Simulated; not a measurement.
Debugging a polarisability from point charges of AlFH2SSi, SMILES [F][Al]1[SiH2][S]1 (unnamed code through its Python package).

Script `field_alfh2ssi.py`:
```python
"""Response of AlFH2SSi to a pair of distant point charges."""

import dft as az
import numpy as np


def main() -> None:
    geometry_ang = [
        ("F", (-0.1633, -2.8602, 1.0045)),
        ("Al", (-0.2388, -1.3817, -0.0942)),
        ("Si", (0.3154, 0.8985, -0.0824)),
        ("S", (-1.3879, 0.3449, -1.0335)),
        ("H", (1.3973, 1.3022, -1.0327)),
        ("H", (0.1194, 1.6322, 1.1921)),
    ]
    system = az.Crystal.molecule()
    for symbol, xyz in geometry_ang:
        system = system.atom(symbol, xyz)

    job = system.calculation()
    job = job.basis(gaussian="def2-SVP")
    job = job.functional("pbe0")
    job = job.basis(500)
    job = job.forces()
    # charges +q and -q at -R and +R make a nearly even field 2 k q / R^2 at the centre
    centre = np.mean([site.position_ang for site in system.cartesian_sites], axis=0)
    field = 2 * 14.399645 * 4.0 / 40.0 ** 2


    def dipole(axis, sign):
        arm = 40.0 * np.eye(3)[axis]
        pair = [{"charge": sign * 4.0, "position_ang": (centre - arm).tolist()}, {"charge": -sign * 4.0, "position_ang": (centre + arm).tolist()}]
        deck = job.input().set(az.key.basis.gaussian.point_charges, pair)
        return np.array(az.Session.from_dict(deck).plan().execute().report["charge_distribution"]["dipole_moment_e_ang"])


    print(f"field {field:.4f} V/A")
    alpha = np.array([(dipole(axis, 1) - dipole(axis, -1)) / (2 * field) * 14.399645 for axis in range(3)])
    print("polarisability tensor (A^3)")
    print(np.array2string(alpha, precision=3, suppress_small=True))
    print(f"mean {np.trace(alpha) / 3:.3f} A^3 = {np.trace(alpha) / 3 / 0.14818471:.2f} bohr^3")


if __name__ == "__main__":
    main()
```

Output of `python field_alfh2ssi.py`:
```text
field 0.0720 V/A
Traceback (most recent call last):
  File "field_alfh2ssi.py", line 45, in <module>
    main()
    ~~~~^^
  File "field_alfh2ssi.py", line 38, in main
    alpha = np.array([(dipole(axis, 1) - dipole(axis, -1)) / (2 * field) * 14.399645 for axis in range(3)])
                       ~~~~~~^^^^^^^^^
  File "field_alfh2ssi.py", line 34, in dipole
    return np.array(az.Session.from_dict(deck).plan().execute().report["charge_distribution"]["dipole_moment_e_ang"])
                    ~~~~~~~~~~~~~~~~~~~~^^^^^^
dft.RefusalError: invalid value for `basis.gaussian`: such a run doesn't read basis.ecutwfc; remove what it names
```

What is wrong, and how is it mended?

The fault: a plane-wave cutoff beside a Gaussian basis. The correction:

```diff
--- before
+++ after
@@ -22,3 +22,2 @@
     job = job.functional("pbe0")
-    job = job.basis(500)
     job = job.forces()
```

With that change:

```console
$ python field_alfh2ssi.py
field 0.0720 V/A
polarisability tensor (A^3)
[[ 8.506 -0.074  0.738]
 [-0.075 12.209 -0.284]
 [ 0.735 -0.278  8.107]]
mean 9.607 A^3 = 64.83 bohr^3
```

The geometry is a force-field or estimated start, not a minimum of this method, and the basis set is short of its limit. The field of two point charges is only nearly even. Without diffuse functions polarisabilities are unreliable, as a rule too low, and they change with the bond lengths of this unrelaxed start. Hardware and time: 14 s on 1 thread of Arm Neoverse V2, on a shared host, peak memory 0.21 GiB.
